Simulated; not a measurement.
# SrRu3: a trial structure relaxed, part 3 of 4

Aim: relax SrRu3 from this start, A15 type (Pm-3n, No. 223), and see where it ends.

DFT PBE, scalar-relativistic, plane waves, PAW. Earlier steps stand in the parts before.

### 4 Relaxing cell and atoms

input.yaml reads:

```yaml
crystal:
  lattice:
    - [5.2191362125, 0.0, 0.0]
    - [0.0, 5.2191362125, 0.0]
    - [0.0, 0.0, 5.2191362125]
  atoms:
    - { symbol: Sr, position: [0.0, 0.0, 0.0] }
    - { symbol: Sr, position: [0.5, 0.5, 0.5] }
    - { symbol: Ru, position: [0.0, 0.5, 0.25] }
    - { symbol: Ru, position: [0.0, 0.5, 0.75] }
    - { symbol: Ru, position: [0.25, 0.0, 0.5] }
    - { symbol: Ru, position: [0.75, 0.0, 0.5] }
    - { symbol: Ru, position: [0.5, 0.75, 0.0] }
    - { symbol: Ru, position: [0.5, 0.25, 0.0] }
basis:
  ecutwfc: 420
kpoints:
  mp_grid: { grid: [8, 8, 8] }
hamiltonian:
  xc: pbe
scf:
  occupations: { method: gaussian, width: 0.1 }
output:
  forces: true
  stress: true
  eigenvalues: true
relax:
  adjacent_minimum: "off"
  f_tol: 0.01
  max_steps: 80
  cell: { stress_tol: 0.05 }
```

The run is started by

```bash
$ dft run input.yaml --threads 1 --pin off --max-ram 2560MiB --backend cpu --events-out ev --progress --plain --runs-dir out
```

Log:

```text
Warning: RAYON_NUM_THREADS=1 ignored (pool sized by the plan → 1); use --threads N
[... 9 set-up lines as earlier in the session ...]
Crystal: 8 atoms, lattice volume = 142.166 Å³
Basis set: ecut = 420 eV, 2801 PW (Γ), exchange–correlation on 72×72×72 points (8 copies of the dense FFT grid, shifted against one another)
Bands: 70, of which v1, the nominal top of the filled ones, is band 58 counted from 1 (57 counted from 0)
[... 1 set-up line as earlier in the session ...]
Space group: Pm-3n (ITA 223), of the structure as read, at distance tolerance 5.2e-5 Å
k-points: 35 of 512
[... 8 set-up lines as earlier in the session ...]
SCF iter   1: F=—  HF=-42351.344211 eV  |F-HF|=—  |Δ(HF+E_count)|=         —  Δρ=6.93e-3  dr2=1.82e-2  ethr=1.77e-3  ⟨swp⟩=6.2  Hψ=9699  notcnv=0
preconditioner: auto → Kerker (q_TF=auto, 2.637 Å⁻¹)  [metal: Δε(μ)=0.016 eV  Ē_g=6.317 eV  σ=0.100 eV  W_gap=0.09  n_scr=32 (ndim 8)  ℏωp=24.9 eV  f_vac=0.000  D(μ)=14.96/eV (n_scr^D=202)]
SCF iter   2: F=—  HF=-42351.349008 eV  |F-HF|=—  |Δ(HF+E_count)|=   4.80e-3  Δρ=3.46e-3  dr2=4.23e-3  ethr=1.57e-5  ⟨swp⟩=2.7  Hψ=4863  notcnv=0
SCF iter   3: F=—  HF=-42351.349601 eV  |F-HF|=—  |Δ(HF+E_count)|=   5.93e-4  Δρ=5.85e-4  dr2=3.21e-4  ethr=3.64e-6  ⟨swp⟩=2.2  Hψ=4405  notcnv=0
SCF iter   4: F=—  HF=-42351.349634 eV  |F-HF|=—  |Δ(HF+E_count)|=   3.31e-5  Δρ=1.54e-4  dr2=2.73e-5  ethr=2.77e-7  ⟨swp⟩=2.3  Hψ=3148  notcnv=0
SCF iter   5: F=—  HF=-42351.349885 eV  |F-HF|=—  |Δ(HF+E_count)|=   2.51e-4  Δρ=3.12e-5  dr2=1.54e-6  ethr=2.35e-8  ⟨swp⟩=2.1  Hψ=3004  notcnv=0
SCF iter   6: F=—  HF=-42351.349885 eV  |F-HF|=—  |Δ(HF+E_count)|=   9.94e-8  Δρ=6.86e-6  dr2=1.13e-7  ethr=1.33e-9  ⟨swp⟩=2.1  Hψ=3487  notcnv=0
SCF iter   7: F=-42351.349885 eV  HF=-42351.349885 eV  |F-HF|=2.09e-9  |Δ(HF+E_count)|=   1.63e-8  Δρ=1.66e-6  dr2=4.14e-9  ethr=8.62e-11  ⟨swp⟩=8.6  Hψ=9083  notcnv=0
SCF 1 converged in 7 iterations: F = -42351.349885 eV  dr2 = 4.14e-9
relax step   1: F+E_penalty+E_count = -42351.34988483 eV  Δ(F+E_penalty+E_count) = +0.000e0 eV  max|allowed force component| = 3.123e-17 eV/Å  Δτ_max = 0.0000 Å  P = +0.603 GPa  Ω = 142.166 Å³  (7 SCF iters, dr2 threshold 1.00e-7 eV, accepted)
Crystal: 8 atoms, lattice volume = 143.983 Å³
[... 2 set-up lines as earlier in the session ...]
iter 1 solved again at ethr=4.56e-6 eV; its pass at ethr=3.10e-3 eV (dr2=5.29e-3 eV) is discarded
SCF iter   1: F=—  HF=-42351.348109 eV  |F-HF|=—  |Δ(HF+E_count)|=         —  Δρ=1.53e-3  dr2=5.48e-3  ethr=4.56e-6  ⟨swp⟩=2.0  Hψ=10273  notcnv=0
preconditioner: auto → Kerker (q_TF=auto, 2.632 Å⁻¹)  [metal: Δε(μ)=0.018 eV  Ē_g=6.260 eV  σ=0.100 eV  W_gap=0.10  n_scr=32 (ndim 8)  ℏωp=24.8 eV  f_vac=0.000  D(μ)=15.27/eV (n_scr^D=202)]
SCF iter   2: F=—  HF=-42351.347161 eV  |F-HF|=—  |Δ(HF+E_count)|=   9.48e-4  Δρ=7.14e-4  dr2=1.31e-3  ethr=4.56e-6  ⟨swp⟩=1.7  Hψ=2723  notcnv=0
SCF iter   3: F=—  HF=-42351.346904 eV  |F-HF|=—  |Δ(HF+E_count)|=   2.58e-4  Δρ=1.81e-4  dr2=6.25e-5  ethr=1.13e-6  ⟨swp⟩=2.0  Hψ=3269  notcnv=0
SCF iter   4: F=—  HF=-42351.347129 eV  |F-HF|=—  |Δ(HF+E_count)|=   2.25e-4  Δρ=4.26e-5  dr2=4.04e-6  ethr=5.39e-8  ⟨swp⟩=2.3  Hψ=3787  notcnv=0
iter 5 did not close the SCF: its close was put off for the readings that it lacked (scf_convergence_deferred on its scf_iter line)
SCF iter   5: F=-42351.347128 eV  HF=-42351.347128 eV  |F-HF|=2.50e-7  |Δ(HF+E_count)|=   5.59e-7  Δρ=1.55e-5  dr2=3.91e-7  ethr=3.48e-9  ⟨swp⟩=2.0  Hψ=3403  notcnv=0
SCF iter   6: F=-42351.347128 eV  HF=-42351.347128 eV  |F-HF|=5.88e-9  |Δ(HF+E_count)|=   6.23e-8  Δρ=2.80e-6  dr2=1.20e-8  ethr=3.37e-10  ⟨swp⟩=2.9  Hψ=9798  notcnv=0
SCF 2 converged in 6 iterations: F = -42351.347128 eV  dr2 = 1.20e-8
relax step   2: F+E_penalty+E_count = -42351.34712823 eV  Δ(F+E_penalty+E_count) = +2.757e-3 eV  max|allowed force component| = 5.052e-17 eV/Å  Δτ_max = 0.0000 Å  P = -0.988 GPa  Ω = 143.983 Å³  energy of the carried Pulay correction = -4.647e-4 eV  (6 SCF iters, dr2 threshold 8.00e-7 eV, rejected (line search))
Crystal: 8 atoms, lattice volume = 142.849 Å³
iter 1 solved again at ethr=1.59e-6 eV; its pass at ethr=3.10e-3 eV (dr2=1.84e-3 eV) is discarded
SCF iter   1: F=—  HF=-42351.351195 eV  |F-HF|=—  |Δ(HF+E_count)|=         —  Δρ=9.66e-4  dr2=2.14e-3  ethr=1.59e-6  ⟨swp⟩=2.1  Hψ=10069  notcnv=0
preconditioner: auto → Kerker (q_TF=auto, 2.635 Å⁻¹)  [metal: Δε(μ)=0.018 eV  Ē_g=6.299 eV  σ=0.100 eV  W_gap=0.10  n_scr=32 (ndim 8)  ℏωp=24.9 eV  f_vac=0.000  D(μ)=15.05/eV (n_scr^D=202)]
SCF iter   2: F=—  HF=-42351.350830 eV  |F-HF|=—  |Δ(HF+E_count)|=   3.65e-4  Δρ=4.36e-4  dr2=4.78e-4  ethr=1.59e-6  ⟨swp⟩=2.1  Hψ=2894  notcnv=0
SCF iter   3: F=—  HF=-42351.350729 eV  |F-HF|=—  |Δ(HF+E_count)|=   1.01e-4  Δρ=1.12e-4  dr2=2.93e-5  ethr=4.12e-7  ⟨swp⟩=2.0  Hψ=3221  notcnv=0
SCF iter   4: F=—  HF=-42351.350970 eV  |F-HF|=—  |Δ(HF+E_count)|=   2.41e-4  Δρ=2.43e-5  dr2=9.62e-7  ethr=2.52e-8  ⟨swp⟩=2.0  Hψ=3300  notcnv=0
SCF iter   5: F=—  HF=-42351.350971 eV  |F-HF|=—  |Δ(HF+E_count)|=   6.52e-7  Δρ=5.73e-6  dr2=4.83e-8  ethr=8.29e-10  ⟨swp⟩=2.1  Hψ=3491  notcnv=0
SCF iter   6: F=—  HF=-42351.350971 eV  |F-HF|=—  |Δ(HF+E_count)|=   5.97e-9  Δρ=1.73e-6  dr2=4.21e-9  ethr=4.16e-11  ⟨swp⟩=2.0  Hψ=4001  notcnv=0
SCF iter   7: F=—  HF=-42351.350971 eV  |F-HF|=—  |Δ(HF+E_count)|=  7.28e-11  Δρ=2.94e-7  dr2=1.20e-10  ethr=3.63e-12  ⟨swp⟩=2.0  Hψ=3882  notcnv=0
SCF iter   8: F=-42351.350971 eV  HF=-42351.350971 eV  |F-HF|=7.28e-12  |Δ(HF+E_count)|=  7.28e-12  Δρ=5.54e-8  dr2=3.97e-12  ethr=1.00e-12  ⟨swp⟩=4.2  Hψ=7796  notcnv=0
SCF 3 converged in 8 iterations: F = -42351.350971 eV  dr2 = 3.97e-12
relax step   3: F+E_penalty+E_count = -42351.35097111 eV  Δ(F+E_penalty+E_count) = -1.086e-3 eV  max|allowed force component| = 7.835e-17 eV/Å  Δτ_max = 0.0000 Å  P = -0.009 GPa  Ω = 142.849 Å³  energy of the carried Pulay correction = -1.754e-4 eV  (8 SCF iters, accepted)
[... 1 set-up line as earlier in the session ...]
iter 1 solved again at ethr=7.66e-7 eV; its pass at ethr=3.10e-3 eV (dr2=8.89e-4 eV) is discarded
SCF iter   1: F=—  HF=-42351.350889 eV  |F-HF|=—  |Δ(HF+E_count)|=         —  Δρ=1.10e-5  dr2=2.88e-8  ethr=7.66e-7  ⟨swp⟩=3.5  Hψ=15761  notcnv=0
eigensolver tolerance schedule: the retry pair's looser diagonalisation over-reported the residual by 30884.81 of it (diagonalisation noise at an unbounded share of the residual, at the tolerance the schedule requests for it); recorded, not acted on — ethr = c·dr2/N_el stays at c = 1.0e-1
preconditioner: auto → Kerker (q_TF=auto, 2.635 Å⁻¹)  [metal: Δε(μ)=0.017 eV  Ē_g=6.296 eV  σ=0.100 eV  W_gap=0.10  n_scr=32 (ndim 8)  ℏωp=24.9 eV  f_vac=0.000  D(μ)=15.07/eV (n_scr^D=202)]
SCF iter   2: F=—  HF=-42351.351145 eV  |F-HF|=—  |Δ(HF+E_count)|=   2.56e-4  Δρ=6.18e-6  dr2=8.45e-9  ethr=2.48e-11  ⟨swp⟩=3.9  Hψ=7460  notcnv=0
SCF iter   3: F=—  HF=-42351.351145 eV  |F-HF|=—  |Δ(HF+E_count)|=   6.45e-9  Δρ=1.20e-6  dr2=3.38e-10  ethr=7.29e-12  ⟨swp⟩=2.0  Hψ=4453  notcnv=0
iter 4 did not close the SCF: its close was put off for the readings that it lacked (scf_convergence_deferred on its scf_iter line)
SCF iter   4: F=-42351.351145 eV  HF=-42351.351145 eV  |F-HF|=2.18e-11  |Δ(HF+E_count)|=  3.49e-10  Δρ=1.70e-7  dr2=7.77e-12  ethr=1.00e-12  ⟨swp⟩=1.0  Hψ=2450  notcnv=0
iter 5 did not close the SCF: its close was put off for the readings that it lacked (scf_convergence_deferred on its scf_iter line)
SCF iter   5: F=-42351.351145 eV  HF=-42351.351145 eV  |F-HF|=0.00e0  |Δ(HF+E_count)|=  2.18e-11  Δρ=5.13e-8  dr2=1.56e-12  ethr=1.00e-12  ⟨swp⟩=1.0  Hψ=2450  notcnv=0
iter 6 did not close the SCF: its close was put off for the readings that it lacked (scf_convergence_deferred on its scf_iter line)
SCF iter   6: F=-42351.351145 eV  HF=-42351.351145 eV  |F-HF|=1.46e-11  |Δ(HF+E_count)|=    0.00e0  Δρ=1.06e-8  dr2=6.05e-14  ethr=1.00e-12  ⟨swp⟩=1.0  Hψ=2450  notcnv=0
iter 7 did not close the SCF: its close was put off for the readings that it lacked (scf_convergence_deferred on its scf_iter line)
SCF iter   7: F=-42351.351145 eV  HF=-42351.351145 eV  |F-HF|=7.28e-12  |Δ(HF+E_count)|=  7.28e-12  Δρ=3.85e-9  dr2=8.69e-15  ethr=1.00e-12  ⟨swp⟩=1.0  Hψ=2450  notcnv=0
SCF iter   8: F=-42351.351145 eV  HF=-42351.351145 eV  |F-HF|=7.28e-12  |Δ(HF+E_count)|=  1.46e-11  Δρ=1.78e-9  dr2=2.41e-15  ethr=1.00e-12  ⟨swp⟩=2.0  Hψ=5212  notcnv=0
SCF 4 converged in 8 iterations: F = -42351.351145 eV  dr2 = 2.41e-15
relax step   4: F+E_penalty+E_count = -42351.35114452 eV  Δ(F+E_penalty+E_count) = -1.734e-4 eV  max|allowed force component| = 1.255e-16 eV/Å  Δτ_max = 0.0000 Å  P = -0.010 GPa  Ω = 142.849 Å³  stress off target by 1.04e-2 GPa  SCF on the basis re-selected at this cell (its energy is not comparable with the rows above)  (8 SCF iters)
basis re-selected at this cell: Δ(F+E_penalty+E_count) = -1.734e-4 eV, ΔP = -0.002 GPa vs the last step (what re-selecting the basis moved, of the pressure what is left beyond the Pulay correction that the steps carried, after the strain that the cell walked since its last selection, with what the two solves' SCF thresholds leave and, on support functions, any second-order correction that the steps lacked; it is no measure of the basis error at this ecutwfc). This SCF's stress stands 1.04e-2 GPa from its target on what of the cell is left free (relax.cell.stress_tol is 5.00e-2 GPa) and its largest allowed force component is 1.25e-16 eV/Å (relax.f_tol is 1.00e-2 eV/Å): within both
SCF converged after 8 iterations
Free energy (F): -42351.351145 eV
Harris-Foulkes:  -42351.351145 eV  (|F-HF|=7.28e-12)
Internal energy: -42351.275776 eV  (E = F + TS)
E sigma→0 (E₀):  -42351.313460 eV
Entropy (-TS):   -0.075369 eV (-9.421 meV/atom)
Fermi energy:    16.789389 eV
--- Per-component energies (eV) ---
  E_band       = -868.973343
  E_kinetic    = 3589.841086
  E_local      = -10648.365173  (includes V_loc(G=0)·N_el)
  E_nonlocal   = 2483.109712
  E_hartree    = 3440.832212
  E_xc         = -1485.026181
  E_vxc        = -1752.471273  (∫ρ·V_xc dr)
  E_paw        = -26161.492400  (= ΣΔE_a)
  E_vpaw       = -1422.750987  (= ΣTr[D̂ρ^β])
  E_aug_tail   = -0.001134  (compensation charges beyond the density's cutoff)
  E_ewald      = -13570.173898
  E_smearing   = -0.075369  (= −TS)
  E_closure    = -0.000000  (closes the sum)
  Σ components = -42351.351145   (vs F -42351.351145, Δ=0.00e0)
--- Forces (eV/Å), atoms counted from 1 ---
  atom   1  Sr    -0.00000000     0.00000000    -0.00000000
  atom   2  Sr     0.00000000    -0.00000000     0.00000000
  atom   3  Ru    -0.00000000    -0.00000000    -0.00000000
  atom   4  Ru     0.00000000     0.00000000     0.00000000
  atom   5  Ru    -0.00000000     0.00000000     0.00000000
  atom   6  Ru     0.00000000    -0.00000000    -0.00000000
  atom   7  Ru     0.00000000    -0.00000000    -0.00000000
  atom   8  Ru    -0.00000000     0.00000000     0.00000000
  max |Σ_I F_I| component: 6.30e-17 eV/Å
--- Stress (GPa, compression-positive) ---
       -0.010389       0.000000       0.000000
        0.000000      -0.010389      -0.000000
        0.000000      -0.000000      -0.010389
  P = ⅓ Tr σ = -0.0104 GPa (-0.104 kbar)
--- Band table (eV; the first three rows and the last of 35) ---
  k-point 0: bands = ["-55.4695", "-55.4525", "-55.4525", "-55.3764", "-55.3764", "-55.3764", "-26.0062", "-26.0062", "-25.9634", "-25.4300", "-25.4300", "-25.4300", "-25.3193", "-25.3193", "-25.3193", "-25.3097", "-25.3097", "-25.3097", "-25.2809", "-25.2809", "-25.2809", "-25.2768", "-25.2768", "-25.2768", "-16.6536", "-16.6358", "0.9133", "0.9133", "0.9133", "0.9705", "0.9705", "0.9705", "11.1250", "12.4830", "12.4830", "13.2216", "13.2216", "13.2216", "13.3102", "14.1948", "14.5049", "14.5049", "14.5049", "14.6343", "14.8112", "14.8112", "14.8112", "14.8897", "14.8897", "16.2811", "16.2811", "16.2811", "16.4959", "16.4959", "16.4959", "17.0808", "17.0808", "17.1424", "17.1424", "17.1652", "17.1652", "17.1652", "17.2128", "17.2128", "17.2128", "20.5573", "20.5573", "20.5573", "21.3118", "21.3118"]
  k-point 1: bands = ["-55.4681", "-55.4530", "-55.4504", "-55.3795", "-55.3764", "-55.3764", "-26.0053", "-25.9934", "-25.9515", "-25.4290", "-25.4290", "-25.4256", "-25.3278", "-25.3254", "-25.3254", "-25.3084", "-25.3047", "-25.3029", "-25.3029", "-25.2813", "-25.2813", "-25.2782", "-25.2782", "-25.2780", "-16.6521", "-16.6357", "0.9092", "0.9172", "0.9172", "0.9603", "0.9704", "0.9704", "11.2549", "12.4545", "12.5988", "13.2014", "13.2577", "13.2577", "13.3555", "14.2130", "14.3915", "14.3915", "14.5039", "14.5249", "14.6740", "14.8740", "14.8740", "14.9017", "15.0456", "16.1446", "16.3095", "16.3095", "16.4210", "16.4437", "16.4437", "16.9702", "17.0464", "17.1330", "17.1330", "17.1411", "17.2163", "17.2362", "17.2362", "17.2863", "17.3142", "20.0758", "20.1970", "20.1970", "21.1177", "21.4896"]
  k-point 2: bands = ["-55.4651", "-55.4543", "-55.4434", "-55.3883", "-55.3764", "-55.3764", "-26.0028", "-25.9864", "-25.8876", "-25.4266", "-25.4266", "-25.4131", "-25.3930", "-25.3320", "-25.3320", "-25.3308", "-25.3049", "-25.2947", "-25.2947", "-25.2839", "-25.2839", "-25.2816", "-25.2798", "-25.2798", "-16.6483", "-16.6358", "0.8998", "0.9264", "0.9264", "0.9356", "0.9701", "0.9701", "11.6115", "12.4060", "12.8598", "13.1931", "13.3495", "13.3495", "13.5547", "14.0972", "14.1940", "14.1940", "14.2637", "14.4552", "14.4952", "14.9642", "14.9642", "15.1126", "15.2189", "15.8882", "16.2305", "16.2305", "16.2803", "16.3949", "16.3949", "16.8080", "16.9089", "17.0554", "17.1013", "17.1013", "17.3586", "17.3586", "17.3679", "17.4231", "17.4693", "19.2284", "19.5542", "19.5542", "20.8931", "21.8503"]
  k-point 34: bands = ["-55.4174", "-55.4174", "-55.4174", "-55.4174", "-55.4174", "-55.4174", "-25.6477", "-25.6477", "-25.6477", "-25.6477", "-25.6477", "-25.6477", "-25.4068", "-25.4068", "-25.3285", "-25.3285", "-25.3285", "-25.3285", "-25.3285", "-25.3285", "-25.3007", "-25.3007", "-25.3007", "-25.3007", "-16.6290", "-16.6290", "0.9264", "0.9264", "0.9264", "0.9264", "0.9264", "0.9264", "13.5434", "13.5434", "13.5434", "13.5434", "13.5434", "13.5434", "14.5899", "14.5899", "14.5899", "14.5899", "14.5899", "14.5899", "14.5903", "14.5903", "14.5903", "14.5903", "14.8485", "14.8485", "15.5164", "15.5164", "15.5164", "15.5164", "15.5164", "15.5164", "16.5871", "16.5871", "16.5871", "16.5871", "16.5871", "16.5871", "18.6413", "18.6413", "18.6413", "18.6413", "18.6413", "18.6413", "19.5293", "19.5293"]
--- Relaxed structure (3 steps of the walk, 2 accepted, 1 SCFs on fresh bases) ---
  F+E_penalty+E_count = -42351.35114452 eV   max|allowed force component| = 1.255e-16 eV/Å   (the final SCF, on the basis selected at the relaxed cell)
  cell:  # Å, volume = 142.8492 Å³
    - [5.227482888648507, 0.0, 1.2839532962581572e-34]
    - [0.0, 5.227482888648507, 1.6049416203226965e-35]
    - [1.2839532962581572e-34, 0.0, 5.227482888648507]
  atoms:
    - { symbol: Sr, position: [-1.960382410608946e-35, -4.804858849531723e-37, -4.0360814336066524e-36] }
    - { symbol: Sr, position: [0.5000000000000001, 0.5000000000000001, 0.5000000000000001] }
    - { symbol: Ru, position: [1.4991159610538994e-35, 0.5000000000000001, 0.25000000000000006] }
    - { symbol: Ru, position: [2.114137893793961e-35, 0.5000000000000001, 0.75] }
    - { symbol: Ru, position: [0.25000000000000006, 2.9886222044087355e-35, 0.5000000000000001] }
    - { symbol: Ru, position: [0.75, -1.9315532575117556e-35, 0.5000000000000001] }
    - { symbol: Ru, position: [0.5000000000000001, 0.75, 2.1141378937939604e-36] }
    - { symbol: Ru, position: [0.5000000000000001, 0.25000000000000006, -1.0186300761007265e-35] }
```

It took 1.9 min on 1 thread of Intel Xeon Platinum 8259CL at 2.50GHz (Skylake/Cascade Lake), shared host; peak memory 0.61 GiB.

Relaxation path:

```csv
step,energy from step 1 (eV/cell),largest force component (eV/Å),pressure (GPa),volume (Å³)
1,0.0000,0.0000,0.60,142.17
2,0.0028,0.0000,-0.99,143.98
3,-0.0011,0.0000,-0.01,142.85
4,-0.0013,0.0000,-0.01,142.85
```

Step 1 is the start. Step 4 repeats the geometry before it on a plane-wave basis chosen anew for that cell, so its energy need not be comparable with the rows above. Step 2 was tried and not accepted.

|  | before | after | change |
| --- | --- | --- | --- |
| a (Å) | 5.219 | 5.227 | +0.2 % |
| b (Å) | 5.219 | 5.227 | +0.2 % |
| c (Å) | 5.219 | 5.227 | +0.2 % |
| volume (Å³/atom) | 17.77 | 17.86 | +0.5 % |
| shortest distance (Å) | 2.610 | 2.614 | +0.2 % |
| space group (0.01 Å) | Pm-3n | Pm-3n | same |

Forces and stress were held to the start's 48 operations: a distortion of lower symmetry was not tested.

### 5 Variant: ecutrho_ratio 12, hubbard.sites [{species: Ru, l: d, u_eff: 3.0}], hubbard.double_counting fll

Changes to input.yaml since step 4:

```diff
@@ -2,5 +2,5 @@
   lattice:
-    - [5.2191362125, 0.0, 0.0]
-    - [0.0, 5.2191362125, 0.0]
-    - [0.0, 0.0, 5.2191362125]
+    - [5.2274828886, 0.0, 0.0]
+    - [0.0, 5.2274828886, 0.0]
+    - [0.0, 0.0, 5.2274828886]
   atoms:
@@ -16,2 +16,3 @@
   ecutwfc: 420
+  ecutrho_ratio: 12
 kpoints:
@@ -20,2 +21,3 @@
   xc: pbe
+  hubbard: { sites: [{ species: Ru, l: d, u_eff: 3.0 }], double_counting: fll }
 scf:
@@ -24,8 +26,3 @@
   forces: true
+  eigenvalues: true
   stress: true
-  eigenvalues: true
-relax:
-  adjacent_minimum: "off"
-  f_tol: 0.01
-  max_steps: 80
-  cell: { stress_tol: 0.05 }
```

The run is started by

```bash
$ dft run input.yaml --threads 1 --pin off --max-ram 2560MiB --backend cpu --events-out ev --progress --plain --runs-dir out
```

Log, cut to the lines that bear on the results:

```text
Warning: RAYON_NUM_THREADS=1 ignored (pool sized by the plan → 1); use --threads N
Sr: projections on atomic orbitals take those of the free atom [Ar 3d10] 4s2 4p6 5s2, of charge +0.00 (hamiltonian.pseudopotentials.projection_atoms); the dataset's partial waves leave at most 2.8e-6 of an orbital's norm unspanned inside its sphere
[...]
  atom   5  Ru    -0.00000000     0.00000000     0.00000000
  atom   6  Ru    -0.00000000    -0.00000000     0.00000000
  atom   7  Ru    -0.00000000    -0.00000000    -0.00000000
  atom   8  Ru     0.00000000     0.00000000     0.00000000
[...]
--- Stress (GPa, compression-positive) ---
       -0.877419       0.000000       0.000000
        0.000000      -0.877419       0.000000
        0.000000       0.000000      -0.877419
  P = ⅓ Tr σ = -0.8774 GPa (-8.774 kbar)
--- Band table (eV; the first three rows and the last of 35) ---
[...]
Occupation matrices written to <dir>
```

Wall time 38 s (1 thread of Intel Xeon Platinum 8259CL at 2.50GHz (Skylake/Cascade Lake), shared host); peak memory 1 GiB.

```
    run     ending                                        energy change  pressure (GPa)  gap (eV)  force (eV/Å)  cycles     time
 step 4  converged                                                    0             0.0      0.00          0.00       -  1.9 min
variant  converged  +2.00 eV/atom (U changed: no physical gain or loss)            -0.9      0.00          0.00       9     38 s
```

Changing the numerical grids and Hubbard U moves the energy by +2.00 eV/atom, and the pressure goes from 0.0 to -0.9 GPa. The U term adds an energy of its own, so the shift says nothing about which run is better.

### 6 Reference for the rattle test

Changes to input.yaml since step 4:

```diff
@@ -2,5 +2,5 @@
   lattice:
-    - [5.2191362125, 0.0, 0.0]
-    - [0.0, 5.2191362125, 0.0]
-    - [0.0, 0.0, 5.2191362125]
+    - [5.2274828886, 0.0, 0.0]
+    - [0.0, 5.2274828886, 0.0]
+    - [0.0, 0.0, 5.2274828886]
   atoms:
@@ -17,3 +17,3 @@
 kpoints:
-  mp_grid: { grid: [8, 8, 8] }
+  mp_grid: { grid: [6, 6, 6] }
 hamiltonian:
@@ -26,6 +26 @@
   eigenvalues: true
-relax:
-  adjacent_minimum: "off"
-  f_tol: 0.01
-  max_steps: 80
-  cell: { stress_tol: 0.05 }
```

The run is started by

```bash
$ dft run input.yaml --threads 1 --pin off --max-ram 2560MiB --backend cpu --events-out ev --progress --plain --runs-dir out
```

Log, cut to the lines that bear on the results:

```text
Warning: RAYON_NUM_THREADS=1 ignored (pool sized by the plan → 1); use --threads N
[...]
[... 4 set-up lines as earlier in the session ...]
[...]
Crystal: 8 atoms, lattice volume = 142.849 Å³
[...]
  atom   5  Ru     0.00000000     0.00000000     0.00000000
  atom   6  Ru     0.00000000     0.00000000     0.00000000
  atom   7  Ru    -0.00000000     0.00000000     0.00000000
  atom   8  Ru     0.00000000     0.00000000     0.00000000
[...]
--- Stress (GPa, compression-positive) ---
       -0.027126       0.000000       0.000000
        0.000000      -0.027126       0.000000
        0.000000       0.000000      -0.027126
  P = ⅓ Tr σ = -0.0271 GPa (-0.271 kbar)
--- Band table (eV; the first three rows and the last of 20) ---
[...]
```

Run time: 14 s. Hardware: 1 thread of Intel Xeon Platinum 8259CL at 2.50GHz (Skylake/Cascade Lake), shared host; peak memory 0.51 GiB.

(Continued in part 4 of 4.)
